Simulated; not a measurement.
# SrSn2Hg2: a trial structure relaxed

Where does SrSn2Hg2 go from the start given, ThCr2Si2 type (I4/mmm, No. 139)?

Method: DFT PBE, scalar-relativistic, plane waves, PAW.

1 further run of the same task is left out (it didn't finish).

### 1 The starting structure

Symmetry: I4/mmm, No. 139, tetragonal system. Conventional cell: a = 4.755 Å, b = 4.755 Å, c = 12.475 Å, α = 90.00°, β = 90.00°, γ = 90.00°. Around Sr (site symmetry 4/mmm) lie 8 Hg at 3.71 Å and 8 Sn at 3.92 Å. Sn (site symmetry -4m2) has 4 Hg at 2.84 Å as nearest neighbours. Hg (site symmetry 4mm) has 4 Sn at 2.84 Å and 1 Hg at 3.14 Å as nearest neighbours.

Structure file:

```xyz
5
Lattice="-2.3773 2.3773 6.2375 2.3773 -2.3773 6.2375 2.3773 2.3773 -6.2375" Properties=species:S:1:pos:R:3 pbc="T T T"
Sr    0.0000    0.0000    0.0000
Sn    2.3773    0.0000    3.1187
Sn    0.0000    2.3773    3.1187
Hg    0.0000    0.0000    7.8093
Hg    0.0000    0.0000    4.6656
```

### 2 A first look at the start

Input file input.yaml:

```yaml
crystal:
  lattice:
    - [-2.3773062761, 2.3773062761, 6.2374867641]
    - [2.3773062761, -2.3773062761, 6.2374867641]
    - [2.3773062761, 2.3773062761, -6.2374867641]
  atoms:
    - { symbol: Sr, position: [0.0, 0.0, 0.0] }
    - { symbol: Sn, position: [0.25, 0.75, 0.5] }
    - { symbol: Sn, position: [0.75, 0.25, 0.5] }
    - { symbol: Hg, position: [0.626, 0.626, 0.0] }
    - { symbol: Hg, position: [0.374, 0.374, 0.0] }
basis:
  ecutwfc: 420
kpoints:
  mp_grid: { grid: [6, 6, 6] }
hamiltonian:
  xc: pbe
scf:
  occupations: { method: gaussian, width: 0.1 }
  lower_state_search: "off"
output:
  forces: true
  stress: true
  eigenvalues: true
```

On the command line:

```
$ dft run input.yaml --threads 1 --pin off --max-ram 2560MiB --backend cpu --events-out ev --progress --plain --runs-dir out
```

Output, shortened:

```text
Warning: RAYON_NUM_THREADS=1 ignored (pool sized by the plan → 1); use --threads N
[...]
Pseudopotentials: kind: paw
Pseudopotential: Sr, paw, valence charge 10, recommended cutoff 420 eV (normal), Sr.paw
Pseudopotential: Sn, paw, valence charge 14, recommended cutoff 420 eV (normal), Sn.paw
Pseudopotential: Hg, paw, valence charge 20, recommended cutoff 420 eV (normal), Hg.paw
Functional definition: PBE
[...]
Crystal: 5 atoms, lattice volume = 141.007 Å³
Basis set: ecut = 420 eV, 2741 PW (Γ), FFT grids on a1+a3, a2+a3, a3, exchange–correlation on 64×64×96 points (8 copies of the dense FFT grid, shifted against one another)
Bands: 47, of which v1, the nominal top of the filled ones, is band 39 counted from 1 (38 counted from 0)
[...]
SCF converged after 9 iterations
Free energy (F): -43220.619768 eV
[...]
E sigma→0 (E₀):  -43220.615929 eV
Entropy (-TS):   -0.007680 eV (-1.536 meV/atom)
Fermi energy:    11.542053 eV
[...]
--- Forces (eV/Å), atoms counted from 1 ---
  atom   1  Sr     0.00000000     0.00000000    -0.00000000
  atom   2  Sn    -0.00000000    -0.00000000     0.00000000
  atom   3  Sn    -0.00000000    -0.00000000     0.00000000
  atom   4  Hg     0.00000000     0.00000000    -1.79155107
  atom   5  Hg     0.00000000     0.00000000     1.79155107
[...]
--- Stress (GPa, compression-positive) ---
        5.625916       0.000000       0.000000
        0.000000       5.625916       0.000000
        0.000000       0.000000       1.147929
  P = ⅓ Tr σ = 4.1333 GPa (41.333 kbar)
--- Band table (eV; the first three rows and the last of 30) ---
[...]
```

Run time: 12 s. Hardware: 1 thread of Arm Neoverse V1, shared host; peak memory 0.44 GiB.

The probe gives pressure 4.1 GPa, largest force 1.79 eV/Å, gap on this mesh none (metal). With stress or forces this large, a rough relaxation on a coarse mesh goes ahead of the careful one.

(Continued in part 2 of 3.)
